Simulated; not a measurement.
# KHf3O: one candidate of a structure search, part 3 of 3

The task: take a trial cell of KHf3O to zero force and stress.

DFT PBE, scalar-relativistic, plane waves, PAW.

**4. Full relaxation**

The end of the coarse run is made exact in the group found at a tolerance of 0.06 Å and reduced to its primitive cell.

Contents of input.yaml:

```yaml
crystal:
  lattice:
    - [4.8841033344, 0.0, 0.0]
    - [0.0, 4.8841033344, 0.0]
    - [0.0, 0.0, 4.8841033344]
  atoms:
    - { symbol: K, position: [0.5, 0.5, 0.5] }
    - { symbol: Hf, position: [0.5, 0.0, 0.5] }
    - { symbol: Hf, position: [0.0, 0.5, 0.5] }
    - { symbol: Hf, position: [0.5, 0.5, 0.0] }
    - { symbol: O, position: [0.0, 0.0, 0.0] }
basis:
  ecutwfc: 420
kpoints:
  mp_grid: { grid: [8, 8, 8] }
hamiltonian:
  xc: pbe
scf:
  occupations: { method: gaussian, width: 0.1 }
output:
  forces: true
  stress: true
  eigenvalues: true
  write_density: true
  write_potential: true
  elf: true
  volumetric_format: npy
relax:
  adjacent_minimum: "off"
  f_tol: 0.01
  max_steps: 80
  cell: { stress_tol: 0.05 }
```

Launch:

```bash
dft run input.yaml --threads 1 --pin off --max-ram 2560MiB --backend cpu --events-out ev --progress --plain --runs-dir out
```

The program printed (excerpt; [...] marks lines left out):

```text
Warning: RAYON_NUM_THREADS=1 ignored (pool sized by the plan → 1); use --threads N
[...]
Pseudopotentials: kind: paw
Pseudopotential: K, paw, valence charge 9, recommended cutoff 420 eV (normal), K.paw
Pseudopotential: Hf, paw, valence charge 26, recommended cutoff 420 eV (normal), Hf.paw
Pseudopotential: O, paw, valence charge 6, recommended cutoff 420 eV (normal), O.paw
Functional definition: PBE
[...]
Crystal: 5 atoms, lattice volume = 116.508 Å³
[...]
  cell:  # Å, volume = 116.7624 Å³
    - [4.887659588383596, 0.0, -1.6049416203226965e-35]
    - [0.0, 4.887659588383596, -4.012354050806741e-36]
    - [-1.6049416203226965e-35, -4.012354050806741e-36, 4.887659588383596]
  atoms:
    - { symbol: K, position: [0.5, 0.5, 0.5] }
    - { symbol: Hf, position: [0.5, 1.1873429096415778e-38, 0.5] }
    - { symbol: Hf, position: [-1.0910718629138783e-37, 0.5, 0.5] }
    - { symbol: Hf, position: [0.5, 0.5, -2.8881314018308198e-39] }
    - { symbol: O, position: [1.9575112834631384e-37, -5.872533850389415e-38, 1.155252560732344e-38] }
```

It took 47 s on 1 thread of Arm Neoverse V2, shared host; peak memory 0.49 GiB.

Relaxation path:

```csv
step,E - E(step 1) (eV/cell),largest force component (eV/Å),pressure (GPa),volume (Å³)
1,0.0000,0.0000,0.13,116.51
2,0.0001,0.0000,0.03,116.76
3,-0.0002,0.0000,0.03,116.76
```

Step 1 is the start. Step 3 repeats the geometry before it on a plane-wave basis chosen anew for that cell, so its energy need not be comparable with the rows above.

|  | before | after | change |
| --- | --- | --- | --- |
| a (Å) | 4.884 | 4.888 | +0.1 % |
| b (Å) | 4.884 | 4.888 | +0.1 % |
| c (Å) | 4.884 | 4.888 | +0.1 % |
| volume (Å³/atom) | 23.30 | 23.35 | +0.2 % |
| shortest distance (Å) | 2.442 | 2.444 | +0.1 % |
| space group (0.01 Å) | Pm-3m | Pm-3m | same |

The run keeps the 48 symmetry operations of the start, so it could not have lowered the symmetry.

Density in a lattice plane of the grid's cell (edges 4.89 and 4.89 Å, at 0.500 of the third edge), which holds K and Hf.

Ten even steps from '0' (0.05 e/Å³) to '9' (32.75 e/Å³):
```
000000000136763100000000
000000000013331000000000
000000000000100000000000
000000000000000000000000
000000000000000000000000
000000000000000000000000
100000000000000000000000
331000000000000000000013
763100000001110000000136
984200000011111000000248
763100000001110000000136
331000000000000000000013
100000000000000000000000
000000000000000000000000
000000000000000000000000
000000000000000000000000
000000000000100000000000
000000000013331000000000
000000000136763100000000
000000000258985200000000
```
Columns run along the first of these edges and rows up along the second, over one cell in 24 and 20 even steps from the bottom left corner. Atoms in the plane (fractional): K at (0.50, 0.50), Hf at (1.00, 0.50), Hf at (0.50, 1.00).

ELF in the same plane.

Ten even steps from '0' (0.09) to '9' (0.84):
```
111110015899999851001111
112332114789998741123321
012444322356665322344421
001356531110001113565310
000235431000000013453200
222223321223432212332222
776421113578987531112467
999730015899999851003799
999840027998889972004899
999840027998789972004899
999840027998889972004899
999730015899999851003799
776421113578987531112467
222223321223432212332222
000235431000000013453200
001356531110001113565310
012444322356665322344421
112332114789998741123321
111110015899999851001111
111100015899999851000111
```
Columns run along the first of these edges and rows up along the second, over one cell in 24 and 20 even steps from the bottom left corner. Atoms in the plane (fractional): K at (0.50, 0.50), Hf at (1.00, 0.50), Hf at (0.50, 1.00).

Both are smooth fields of the valence electrons: close to the nuclei they are not physical.

Maxima of ELF outside the ion cores: 0.83 in the shell around O, 0.6 Å from O; 0.55 between the atoms, 1.8 Å from Hf.

**5. Summary of results**

What follows sums up all 3 parts. Changes of volume or cell count from the first structure of part 1.

| quantity | value |
| --- | --- |
| symmetry at the end (tolerance 0.05 Å) | space group Pm-3m (No. 221) |
| conventional cell | a = 4.888 Å, b = 4.888 Å, c = 4.888 Å, α = 90.00°, β = 90.00°, γ = 90.00° |
| volume | 23.35 Å³/atom |
| energy over the elements (uncorrected; H, N, O, F and Cl as molecules) | +2.60 eV/atom |
| gap on the mesh | none (metal) |

**Reading.** The space group Pm-3m (No. 221) is kept, and the volume per atom grows by 13.1 % from the first guess. The formation energy is positive, so the separate elements lie lower. No finished test with a distortion of lower symmetry is shown, so the end may be a saddle point. The runs treat Hf without spin-orbit coupling. The final runs have no spin polarisation, so no magnetic state was tried and one may lie lower.
